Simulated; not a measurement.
# PdPtS3: from a guess to a relaxed structure, part 3 of 3

Aim: relax a trial structure of PdPtS3 and see where it ends.

DFT PBE, scalar-relativistic, plane waves, PAW.

**6. Relaxation on the finer mesh**

The end of the coarse run is made exact in the group found at a tolerance of 0.06 Å and reduced to its primitive cell.

input.yaml reads:

```yaml
crystal:
  lattice:
    - [4.358418103, 0.0, 0.0]
    - [-2.1792090515, 3.7745007975, 0.0]
    - [0.0, 0.0, 6.9802933782]
  atoms:
    - { symbol: Pd, position: [0.0, 0.0, 0.8110528903] }
    - { symbol: Pt, position: [0.0, 0.0, 0.1864783264] }
    - { symbol: S, position: [0.3333333333, 0.6666666667, 0.0209139085] }
    - { symbol: S, position: [0.6666666667, 0.3333333333, 0.0209139085] }
    - { symbol: S, position: [0.0, 0.0, 0.4973947664] }
basis:
  ecutwfc: 420
kpoints:
  mp_grid: { grid: [12, 12, 6] }
hamiltonian:
  xc: pbe
scf:
  occupations: { method: gaussian, width: 0.1 }
output:
  forces: true
  stress: true
  eigenvalues: true
relax:
  adjacent_minimum: "off"
  f_tol: 0.01
  max_steps: 80
  cell: { stress_tol: 0.05 }
```

Run with:

```console
$ dft run input.yaml --threads 1 --pin off --max-ram 2560MiB --backend cpu --events-out ev --progress --plain --runs-dir out
```

Output:

```text
Warning: RAYON_NUM_THREADS=1 ignored (pool sized by the plan → 1); use --threads N
Engine: dft, aarch64-unknown-linux-gnu
Pseudopotentials: kind: paw
Pseudopotential: Pd, paw, valence charge 18, recommended cutoff 420 eV (normal), Pd.paw
Pseudopotential: Pt, paw, valence charge 18, recommended cutoff 420 eV (normal), Pt.paw
Pseudopotential: S, paw, valence charge 6, recommended cutoff 420 eV (normal), S.paw
Functional definition: PBE
  parameter kappa = 0.804
  parameter beta = 0.06672455060314922
  exchange = pbe_x(kappa = kappa, mu = beta*pi^2/3)
  correlation = pbe_c(beta = beta)
Crystal: 5 atoms, lattice volume = 114.832 Å³
Basis set: ecut = 420 eV, 2297 PW (Γ), exchange–correlation on 60×60×96 points (8 copies of the dense FFT grid, shifted against one another)
Bands: 33, of which v1, the nominal top of the filled ones, is band 27 counted from 1 (26 counted from 0)
Symmetry: 12 space group operations
Space group: P6mm (ITA 183), of the structure as read, at distance tolerance 4.9e-5 Å
k-points: 76 of 864 (time reversal used)
Non-local potential: Pd, projectors of the file, l = 0: 2, l = 1: 2, l = 2: 2, l = 3: 1
Non-local potential: Pt, projectors of the file, l = 0: 3, l = 1: 2, l = 2: 2, l = 3: 1
Non-local potential: S, projectors of the file, l = 0: 2, l = 1: 2, l = 2: 2
PAW form: soft (Blöchl's): semilocal exchange-correlation on the pseudo side does not see the compensation charge
PAW one-centre angular grid: Pd, 590 points (default); XC on 64 Gauss nodes
PAW one-centre angular grid: Pt, 590 points (default); XC on 64 Gauss nodes
PAW one-centre angular grid: S, 110 points (default); XC on 64 Gauss nodes
Initial density: superposition of atomic densities (neutral atoms: chi_scale 0, normalization atom), corrected by the library's trained network
Initial wavefunctions: pseudopotential atomic-orbital guess
Functional: x = pbe(κ = 0.804, μ = 0.2195149727645171), c = pbe(β = 0.06672455060314922)
SCF iter   1: F=—  HF=-22198.554426 eV  |F-HF|=—  |Δ(HF+E_count)|=         —  Δρ=8.86e-3  dr2=1.28e-1  ethr=1.77e-3  ⟨swp⟩=6.1  Hψ=10873  notcnv=0
preconditioner: auto → LDOS  [metal: Δε(μ)=0.003 eV  Ē_g=7.460 eV  σ=0.100 eV  W_gap=0.02  n_scr=22 (ndim 8)  ℏωp=21.4 eV  f_vac=0.160  D(μ)=6.89/eV (n_scr^D=66)  β→1.0]
SCF iter   2: F=—  HF=-22198.541458 eV  |F-HF|=—  |Δ(HF+E_count)|=   1.30e-2  Δρ=3.21e-3  dr2=2.60e-2  ethr=2.37e-4  ⟨swp⟩=1.7  Hψ=3190  notcnv=0  defer=24
SCF iter   3: F=—  HF=-22198.540154 eV  |F-HF|=—  |Δ(HF+E_count)|=   1.30e-3  Δρ=2.00e-3  dr2=7.10e-3  ethr=4.81e-5  ⟨swp⟩=2.1  Hψ=3934  notcnv=0  defer=24
SCF iter   4: F=—  HF=-22198.539286 eV  |F-HF|=—  |Δ(HF+E_count)|=   8.68e-4  Δρ=6.37e-4  dr2=1.04e-3  ethr=1.31e-5  ⟨swp⟩=2.0  Hψ=3460  notcnv=0  defer=24
SCF iter   5: F=—  HF=-22198.539075 eV  |F-HF|=—  |Δ(HF+E_count)|=   2.11e-4  Δρ=2.33e-4  dr2=9.44e-5  ethr=1.93e-6  ⟨swp⟩=2.0  Hψ=3608  notcnv=0  defer=24
SCF iter   6: F=—  HF=-22198.539084 eV  |F-HF|=—  |Δ(HF+E_count)|=   9.13e-6  Δρ=9.36e-5  dr2=2.34e-5  ethr=1.75e-7  ⟨swp⟩=2.4  Hψ=3888  notcnv=0  defer=24
SCF iter   7: F=—  HF=-22198.539082 eV  |F-HF|=—  |Δ(HF+E_count)|=   1.60e-6  Δρ=3.44e-5  dr2=3.28e-6  ethr=4.34e-8  ⟨swp⟩=1.1  Hψ=2545  notcnv=0  defer=24
SCF iter   8: F=—  HF=-22198.539082 eV  |F-HF|=—  |Δ(HF+E_count)|=   3.08e-7  Δρ=1.04e-5  dr2=1.49e-7  ethr=6.07e-9  ⟨swp⟩=1.6  Hψ=3022  notcnv=0  defer=24
SCF iter   9: F=-22198.539082 eV  HF=-22198.539082 eV  |F-HF|=1.15e-8  |Δ(HF+E_count)|=   2.94e-8  Δρ=3.29e-6  dr2=1.89e-8  ethr=1.85e-10  ⟨swp⟩=6.7  Hψ=9526  notcnv=0
SCF 1 converged in 9 iterations: F = -22198.539082 eV  dr2 = 1.89e-8
relax step   1: F+E_penalty+E_count = -22198.53908184 eV  Δ(F+E_penalty+E_count) = +0.000e0 eV  max|allowed force component| = 5.636e-2 eV/Å  Δτ_max = 0.0000 Å  P = +0.010 GPa  Ω = 114.832 Å³  (9 SCF iters, dr2 threshold 1.00e-7 eV, accepted)
Crystal: 5 atoms, lattice volume = 114.843 Å³
Initial density: handed on by an earlier stage of this run
Initial wavefunctions: those handed on with the density
iter 1 solved again at ethr=2.68e-7 eV; its pass at ethr=3.10e-3 eV (dr2=1.45e-4 eV) is discarded
SCF iter   1: F=—  HF=-22198.539257 eV  |F-HF|=—  |Δ(HF+E_count)|=         —  Δρ=3.89e-4  dr2=1.60e-4  ethr=2.68e-7  ⟨swp⟩=2.1  Hψ=11091  notcnv=0
preconditioner: auto → LDOS  [metal: Δε(μ)=0.001 eV  Ē_g=7.465 eV  σ=0.100 eV  W_gap=0.01  n_scr=22 (ndim 8)  ℏωp=21.4 eV  f_vac=0.159  D(μ)=7.15/eV (n_scr^D=72)  β→1.0]
SCF iter   2: F=—  HF=-22198.539243 eV  |F-HF|=—  |Δ(HF+E_count)|=   1.41e-5  Δρ=2.02e-4  dr2=5.36e-5  ethr=2.68e-7  ⟨swp⟩=2.0  Hψ=4417  notcnv=0
SCF iter   3: F=—  HF=-22198.539233 eV  |F-HF|=—  |Δ(HF+E_count)|=   9.75e-6  Δρ=7.52e-5  dr2=1.71e-5  ethr=9.93e-8  ⟨swp⟩=2.1  Hψ=3986  notcnv=0
SCF iter   4: F=—  HF=-22198.539232 eV  |F-HF|=—  |Δ(HF+E_count)|=   1.84e-6  Δρ=4.40e-5  dr2=4.84e-6  ethr=3.16e-8  ⟨swp⟩=2.0  Hψ=3753  notcnv=0
SCF iter   5: F=—  HF=-22198.539231 eV  |F-HF|=—  |Δ(HF+E_count)|=   5.22e-7  Δρ=1.29e-5  dr2=3.82e-7  ethr=8.96e-9  ⟨swp⟩=1.0  Hψ=2508  notcnv=0
SCF iter   6: F=-22198.539231 eV  HF=-22198.539231 eV  |F-HF|=3.71e-8  |Δ(HF+E_count)|=   4.75e-8  Δρ=4.10e-6  dr2=4.30e-8  ethr=3.68e-10  ⟨swp⟩=4.5  Hψ=8963  notcnv=0
SCF 2 converged in 6 iterations: F = -22198.539231 eV  dr2 = 4.30e-8
relax step   2: F+E_penalty+E_count = -22198.53923099 eV  Δ(F+E_penalty+E_count) = -1.491e-4 eV  max|allowed force component| = 1.513e-2 eV/Å  Δτ_max = 0.0039 Å  P = -0.045 GPa  Ω = 114.843 Å³  energy of the carried Pulay correction = -1.825e-6 eV  (6 SCF iters, dr2 threshold 1.98e-7 eV, accepted)
Crystal: 5 atoms, lattice volume = 114.744 Å³
iter 1 solved again at ethr=2.66e-7 eV; its pass at ethr=3.10e-3 eV (dr2=1.43e-4 eV) is discarded
SCF iter   1: F=—  HF=-22198.539299 eV  |F-HF|=—  |Δ(HF+E_count)|=         —  Δρ=2.89e-4  dr2=1.45e-4  ethr=2.66e-7  ⟨swp⟩=2.6  Hψ=10287  notcnv=0
preconditioner: auto → LDOS  [metal: Δε(μ)=0.002 eV  Ē_g=7.469 eV  σ=0.100 eV  W_gap=0.01  n_scr=22 (ndim 8)  ℏωp=21.4 eV  f_vac=0.159  D(μ)=7.12/eV (n_scr^D=72)  β→1.0]
SCF iter   2: F=—  HF=-22198.539291 eV  |F-HF|=—  |Δ(HF+E_count)|=   8.33e-6  Δρ=1.37e-4  dr2=2.67e-5  ethr=2.66e-7  ⟨swp⟩=2.4  Hψ=3962  notcnv=0
SCF iter   3: F=—  HF=-22198.539287 eV  |F-HF|=—  |Δ(HF+E_count)|=   4.39e-6  Δρ=6.49e-5  dr2=1.33e-5  ethr=4.95e-8  ⟨swp⟩=2.0  Hψ=4186  notcnv=0
SCF iter   4: F=—  HF=-22198.539280 eV  |F-HF|=—  |Δ(HF+E_count)|=   6.73e-6  Δρ=2.47e-5  dr2=1.13e-6  ethr=2.46e-8  ⟨swp⟩=2.0  Hψ=3645  notcnv=0
SCF iter   5: F=—  HF=-22198.539280 eV  |F-HF|=—  |Δ(HF+E_count)|=   1.15e-7  Δρ=5.61e-6  dr2=7.63e-8  ethr=2.10e-9  ⟨swp⟩=2.5  Hψ=3939  notcnv=0
SCF iter   6: F=-22198.539280 eV  HF=-22198.539280 eV  |F-HF|=4.66e-9  |Δ(HF+E_count)|=   5.84e-9  Δρ=1.57e-6  dr2=6.03e-9  ethr=3.22e-11  ⟨swp⟩=4.6  Hψ=8620  notcnv=0
SCF 3 converged in 6 iterations: F = -22198.539280 eV  dr2 = 6.03e-9
relax step   3: F+E_penalty+E_count = -22198.53927979 eV  Δ(F+E_penalty+E_count) = -4.880e-5 eV  max|allowed force component| = 4.825e-3 eV/Å  Δτ_max = 0.0017 Å  P = +0.014 GPa  Ω = 114.744 Å³  energy of the carried Pulay correction = +1.449e-5 eV  (6 SCF iters, dr2 threshold 1.74e-8 eV, accepted)
Initial wavefunctions: pseudopotential atomic-orbital guess (no wavefunctions were taken with the density)
iter 1 solved again at ethr=5.17e-7 eV; its pass at ethr=3.10e-3 eV (dr2=2.79e-4 eV) is discarded
SCF iter   1: F=—  HF=-22198.539283 eV  |F-HF|=—  |Δ(HF+E_count)|=         —  Δρ=2.89e-6  dr2=7.83e-9  ethr=5.17e-7  ⟨swp⟩=3.1  Hψ=17438  notcnv=0
eigensolver tolerance schedule: the retry pair's looser diagonalisation over-reported the residual by 35611.00 of it (diagonalisation noise at an unbounded share of the residual, at the tolerance the schedule requests for it); recorded, not acted on — ethr = c·dr2/N_el stays at c = 1.0e-1
preconditioner: auto → LDOS  [metal: Δε(μ)=0.006 eV  Ē_g=7.475 eV  σ=0.100 eV  W_gap=0.03  n_scr=22 (ndim 8)  ℏωp=21.4 eV  f_vac=0.159  D(μ)=7.13/eV (n_scr^D=72)  β→1.0]
SCF iter   2: F=—  HF=-22198.539276 eV  |F-HF|=—  |Δ(HF+E_count)|=   7.28e-6  Δρ=3.12e-6  dr2=8.34e-9  ethr=1.45e-11  ⟨swp⟩=4.1  Hψ=7268  notcnv=0
SCF iter   3: F=—  HF=-22198.539276 eV  |F-HF|=—  |Δ(HF+E_count)|=   1.56e-9  Δρ=1.28e-6  dr2=1.71e-9  ethr=1.45e-11  ⟨swp⟩=2.8  Hψ=3951  notcnv=0
SCF iter   4: F=—  HF=-22198.539276 eV  |F-HF|=—  |Δ(HF+E_count)|=  3.27e-11  Δρ=5.76e-7  dr2=4.50e-10  ethr=3.17e-12  ⟨swp⟩=2.1  Hψ=3981  notcnv=0
SCF iter   5: F=—  HF=-22198.539276 eV  |F-HF|=—  |Δ(HF+E_count)|=  6.91e-11  Δρ=2.61e-7  dr2=8.32e-11  ethr=1.00e-12  ⟨swp⟩=2.1  Hψ=3930  notcnv=0
SCF iter   6: F=-22198.539276 eV  HF=-22198.539276 eV  |F-HF|=7.28e-12  |Δ(HF+E_count)|=  1.46e-11  Δρ=7.62e-8  dr2=6.12e-12  ethr=1.00e-12  ⟨swp⟩=4.6  Hψ=9005  notcnv=0
SCF 4 converged in 6 iterations: F = -22198.539276 eV  dr2 = 6.12e-12
relax step   4: F+E_penalty+E_count = -22198.53927591 eV  Δ(F+E_penalty+E_count) = +3.883e-6 eV  max|allowed force component| = 4.796e-3 eV/Å  Δτ_max = 0.0000 Å  P = +0.014 GPa  Ω = 114.744 Å³  stress off target by 2.25e-2 GPa  SCF on the basis re-selected at this cell (its energy is not comparable with the rows above)  (6 SCF iters)
basis re-selected at this cell: Δ(F+E_penalty+E_count) = +3.883e-6 eV, ΔP = +0.000 GPa vs the last step (what re-selecting the basis moved, of the pressure what is left beyond the Pulay correction that the steps carried, after the strain that the cell walked since its last selection, with what the two solves' SCF thresholds leave and, on support functions, any second-order correction that the steps lacked; it is no measure of the basis error at this ecutwfc). This SCF's stress stands 2.25e-2 GPa from its target on what of the cell is left free (relax.cell.stress_tol is 5.00e-2 GPa) and its largest allowed force component is 4.80e-3 eV/Å (relax.f_tol is 1.00e-2 eV/Å): within both
SCF converged after 6 iterations
Free energy (F): -22198.539276 eV
Harris-Foulkes:  -22198.539276 eV  (|F-HF|=7.28e-12)
Internal energy: -22198.503633 eV  (E = F + TS)
E sigma→0 (E₀):  -22198.521454 eV
Entropy (-TS):   -0.035643 eV (-7.129 meV/atom)
Fermi energy:    7.624634 eV
--- Per-component energies (eV) ---
  E_band       = -746.677231
  E_kinetic    = 1464.566452
  E_local      = -7109.711880  (includes V_loc(G=0)·N_el)
  E_nonlocal   = 507.120964
  E_hartree    = 2897.514986
  E_xc         = -716.031650
  E_vxc        = -769.005862  (∫ρ·V_xc dr)
  E_paw        = -15006.165592  (= ΣΔE_a)
  E_vpaw       = -634.677205  (= ΣTr[D̂ρ^β])
  E_aug_tail   = 0.000405  (compensation charges beyond the density's cutoff)
  E_ewald      = -4235.797317
  E_smearing   = -0.035643  (= −TS)
  E_closure    = 0.000000  (closes the sum)
  Σ components = -22198.539276   (vs F -22198.539276, Δ=0.00e0)
--- Forces (eV/Å), atoms counted from 1 ---
  atom   1  Pd    -0.00000000     0.00000000     0.00479623
  atom   2  Pt     0.00000000    -0.00000000    -0.00163530
  atom   3  S     -0.00000000    -0.00000000    -0.00199478
  atom   4  S      0.00000000     0.00000000    -0.00199478
  atom   5  S      0.00000000    -0.00000000     0.00082921
  max |Σ_I F_I| component: 5.78e-7 eV/Å
--- Stress (GPa, compression-positive) ---
        0.009926       0.000000       0.000000
        0.000000       0.009926      -0.000000
        0.000000      -0.000000       0.022549
  P = ⅓ Tr σ = 0.0141 GPa (0.141 kbar)
--- Band table (eV; the first three rows and the last of 76) ---
  k-point 0: bands = ["-90.7794", "-76.5176", "-45.3241", "-44.8715", "-44.8715", "-42.6435", "-42.0905", "-42.0905", "-7.9616", "-5.2545", "-2.5799", "1.4629", "1.4629", "1.8888", "2.1616", "2.8357", "2.8357", "3.9473", "5.3507", "5.3507", "5.5175", "5.5175", "5.8314", "5.8314", "6.6627", "6.6627", "7.1890", "8.5652", "8.9584", "8.9762", "8.9762", "12.7539", "15.2514"]
  k-point 1: bands = ["-90.7794", "-76.5176", "-45.3241", "-44.8715", "-44.8715", "-42.6435", "-42.0905", "-42.0905", "-7.9587", "-5.2433", "-2.5798", "1.4633", "1.4633", "1.6943", "2.0205", "2.8795", "2.8795", "4.4576", "5.0485", "5.0485", "5.3466", "5.3466", "6.3736", "6.3736", "6.6666", "6.6666", "7.1880", "8.2982", "8.8353", "8.8353", "9.1678", "12.7342", "14.9997"]
  k-point 2: bands = ["-90.7794", "-76.5176", "-45.3240", "-44.8715", "-44.8715", "-42.6435", "-42.0905", "-42.0905", "-7.9528", "-5.2206", "-2.5798", "1.2808", "1.4642", "1.4642", "1.9748", "2.9827", "2.9827", "4.5998", "4.5998", "5.3383", "5.3383", "5.3974", "6.6744", "6.6744", "7.0462", "7.0462", "7.1860", "7.7420", "8.4623", "8.4623", "9.5209", "12.6678", "14.4398"]
  k-point 75: bands = ["-90.7794", "-76.5176", "-45.3239", "-44.8722", "-44.8722", "-42.6435", "-42.0910", "-42.0910", "-6.0036", "-6.0036", "-5.0883", "-0.2868", "1.5765", "3.2557", "3.2557", "4.0159", "4.0159", "4.0788", "4.0788", "5.3065", "5.3065", "5.7136", "6.3488", "6.3488", "6.7437", "7.1937", "7.1937", "7.8550", "7.8550", "9.6499", "10.1750", "11.0247", "13.5008"]
--- Relaxed structure (3 steps of the walk, 3 accepted, 1 SCFs on fresh bases) ---
  F+E_penalty+E_count = -22198.53927591 eV   max|allowed force component| = 4.796e-3 eV/Å   (the final SCF, on the basis selected at the relaxed cell)
  cell:  # Å, volume = 114.7437 Å³
    - [4.355593694098763, -7.368358160676018e-33, -2.8782649065140694e-35]
    - [-2.1777968470493816, 3.7720547876528365, 3.931782981119461e-35]
    - [0.0, -4.609730639162016e-35, 6.9839861041827564]
  atoms:
    - { symbol: Pd, position: [-1.768462425614135e-35, 1.3606602463632103e-35, 0.8111284769035169] }
    - { symbol: Pt, position: [-2.7328087715243135e-35, -2.0409903695448111e-35, 0.18726640641940784] }
    - { symbol: S, position: [0.3333333333333334, 0.666666666666667, 0.020358717754413076] }
    - { symbol: S, position: [0.6666666666666669, 0.3333333333333334, 0.020358717754413076] }
    - { symbol: S, position: [-4.113706825356499e-35, -2.0409903695448117e-35, 0.4976414812682491] }
```

It took 93 s on 1 thread of Arm Neoverse V2, shared host; peak memory 0.5 GiB.

The steps of the relaxation:

| step | energy from step 1 (eV/cell) | largest force component (eV/Å) | pressure (GPa) | volume (Å³) |
| --- | --- | --- | --- | --- |
| 1 | 0.0000 | 0.0564 | 0.01 | 114.83 |
| 2 | -0.0001 | 0.0151 | -0.05 | 114.84 |
| 3 | -0.0002 | 0.0048 | 0.01 | 114.74 |
| 4 | -0.0002 | 0.0048 | 0.01 | 114.74 |

Step 1 is the start. Step 4 repeats the geometry before it on a plane-wave basis chosen anew for that cell, so its energy need not be comparable with the rows above.

|  | before | after | change |
| --- | --- | --- | --- |
| a (Å) | 4.358 | 4.356 | -0.1 % |
| b (Å) | 4.358 | 4.356 | -0.1 % |
| c (Å) | 6.980 | 6.984 | +0.1 % |
| volume (Å³/atom) | 22.97 | 22.95 | -0.1 % |
| shortest distance (Å) | 2.170 | 2.168 | -0.1 % |
| space group (0.01 Å) | P6mm | P6mm | same |

The run keeps the 12 symmetry operations of the start, so it could not have lowered the symmetry.

**7. Changing settings: xc_grid 1, hubbard.sites [{species: Pt, l: d, u_eff: 3.0}], hubbard.double_counting amf**

input.yaml reads:

```yaml
crystal:
  lattice:
    - [4.3555936941, 0.0, 0.0]
    - [-2.177796847, 3.7720547877, 0.0]
    - [0.0, 0.0, 6.9839861042]
  atoms:
    - { symbol: Pd, position: [0.0, 0.0, 0.8111284769] }
    - { symbol: Pt, position: [0.0, 0.0, 0.1872664064] }
    - { symbol: S, position: [0.3333333333, 0.6666666667, 0.0203587178] }
    - { symbol: S, position: [0.6666666667, 0.3333333333, 0.0203587178] }
    - { symbol: S, position: [0.0, 0.0, 0.4976414813] }
basis:
  ecutwfc: 420
  xc_grid: 1
kpoints:
  mp_grid: { grid: [12, 12, 6] }
hamiltonian:
  xc: pbe
  hubbard: { sites: [{ species: Pt, l: d, u_eff: 3.0 }], double_counting: amf }
scf:
  occupations: { method: gaussian, width: 0.1 }
output:
  forces: true
  eigenvalues: true
  stress: true
```

Run with:

```console
$ dft run input.yaml --threads 1 --pin off --max-ram 2560MiB --backend cpu --events-out ev --progress --plain --runs-dir out
```

Output (excerpt; [...] marks lines left out):

```text
Warning: RAYON_NUM_THREADS=1 ignored (pool sized by the plan → 1); use --threads N
Pd: projections on atomic orbitals take those of the free atom [Ar 3d10] 4s2 4p6 4d10, of charge +0.00 (hamiltonian.pseudopotentials.projection_atoms); the dataset's partial waves leave at most 1.0e-5 of an orbital's norm unspanned inside its sphere
[...]
  atom   2  Pt     0.00000000    -0.00000000     0.07646735
  atom   3  S     -0.00000000     0.00000000    -0.02215294
  atom   4  S      0.00000000     0.00000000    -0.02215294
  atom   5  S      0.00000000     0.00000000    -0.05928869
[...]
--- Stress (GPa, compression-positive) ---
        0.130247       0.000000       0.000000
        0.000000       0.130247      -0.000000
        0.000000       0.000000      -0.122782
  P = ⅓ Tr σ = 0.0459 GPa (0.459 kbar)
--- Band table (eV; the first three rows and the last of 76) ---
[...]
Occupation matrices written to <dir>
```

Run time: 31 s. Hardware: 1 thread of Arm Neoverse V2, shared host; peak memory 0.58 GiB.

| run | ending | energy change | pressure (GPa) | gap (eV) | force (eV/Å) | cycles | time |
| --- | --- | --- | --- | --- | --- | --- | --- |
| step 6 | converged | 0 | 0.0 | 0.00 | 0.00 | - | 93 s |
| variant | converged | -2.0 meV/atom (U changed: no physical gain or loss) | 0.0 | 0.00 | 0.08 | 13 | 31 s |

Changing the numerical grids and Hubbard U moves the energy by -2.0 meV/atom, and the largest force goes from 0.00 to 0.08 eV/Å. The U term adds an energy of its own, so the shift says nothing about which run is better.

**8. Results**

This closing draws on all 3 parts. Changes of volume or cell count from the first structure of part 1.

| quantity | value |
| --- | --- |
| symmetry at the end (tolerance 0.05 Å) | space group P6mm (No. 183) |
| conventional cell | a = 4.356 Å, b = 4.356 Å, c = 6.984 Å, α = 90.00°, β = 90.00°, γ = 120.00° |
| volume | 22.95 Å³/atom |
| energy over the elements | +0.71 eV/atom |
| gap on the mesh | none (metal) |

What this shows: The space group P6mm (No. 183) is kept, and the volume per atom grows by 15.7 % from the first guess. With a positive formation energy it can't be a ground state. No finished test with a distortion of lower symmetry is shown, so the end may be a saddle point. The runs treat Pt without spin-orbit coupling. Other magnetic orders were not searched.
